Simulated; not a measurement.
# B2O3: the cost of one run

Method: DFT PBE, scalar-relativistic, plane waves, PAW, unless a step names another level.

## (1) The starting structure

It takes space group Pnnm (No. 58, orthorhombic). The conventional cell has a = 5.550 Å, b = 9.017 Å, c = 2.408 Å, α = 90.00°, β = 90.00°, γ = 90.00°. B (site symmetry m) is surrounded by 3 O at 1.35 to 1.39 Å. O (site symmetry m) is surrounded by 2 B at 1.39 Å. Around O (site symmetry 2/m) lie 2 B at 1.35 Å.

As a file:

```
B O
1.0
     5.54984    0.00000    0.00000
     0.00000    9.01694    0.00000
     0.00000    0.00000    2.40847
B O
4 6
Cartesian
  0.9613 8.0704 0.0000
  1.8136 3.5619 1.2042
  4.5886 0.9466 0.0000
  3.7362 5.4550 1.2042
  1.4799 7.5947 1.2042
  1.2950 3.0862 0.0000
  0.0000 0.0000 0.0000
  2.7749 4.5085 1.2042
  4.0699 1.4223 1.2042
  4.2548 5.9307 0.0000
```

The cell was relaxed beforehand at this level, from a generated guess; it needn't be the stable form of this composition. At a tolerance of 0.02 Å it has space group Pnnm (No. 58); it has 12.05 Å³/atom, an uncorrected energy of -2.29 eV/atom over the elements and, on its mesh, gap 4.03 eV.

## (2) Seeking the band edges over the whole zone

File input.yaml:

```yaml
crystal:
  lattice:
    - [5.5498442411, 0.0, 0.0]
    - [0.0, 9.0169371267, 0.0]
    - [0.0, 0.0, 2.4084690501]
  atoms:
    - { symbol: B, position: [0.1732106718, 0.8950220857, 0.0] }
    - { symbol: B, position: [0.3267893282, 0.3950220857, 0.5] }
    - { symbol: B, position: [0.8267893282, 0.1049779143, 0.0] }
    - { symbol: B, position: [0.6732106718, 0.6049779143, 0.5] }
    - { symbol: O, position: [0.266656555, 0.8422684212, 0.5] }
    - { symbol: O, position: [0.233343445, 0.3422684212, 0.0] }
    - { symbol: O, position: [0.0, 0.0, 0.0] }
    - { symbol: O, position: [0.5, 0.5, 0.5] }
    - { symbol: O, position: [0.733343445, 0.1577315788, 0.5] }
    - { symbol: O, position: [0.766656555, 0.6577315788, 0.0] }
basis:
  ecutwfc: 420
kpoints:
  mp_grid: { grid: [4, 4, 10] }
  band_path: { path: [VBM, CBM], npoints: 2 }
hamiltonian:
  xc: pbe
scf:
  occupations: { method: gaussian, width: 0.02 }
output:
  forces: false
  stress: false
  eigenvalues: true
checkpoint:
  read: start.run
  write: ck
  compress: false
  write_wavefunctions: false
  write_every: 100000
```

Command:

```
> dft run input.yaml --threads 1 --pin off --max-ram 2560MiB --backend cpu --events-out ev --progress --plain --runs-dir out
```

What time and memory should one allow on 1 thread of Intel Xeon at 2.70GHz, shared host?

About 41 s, with a peak of 0.44 GiB.
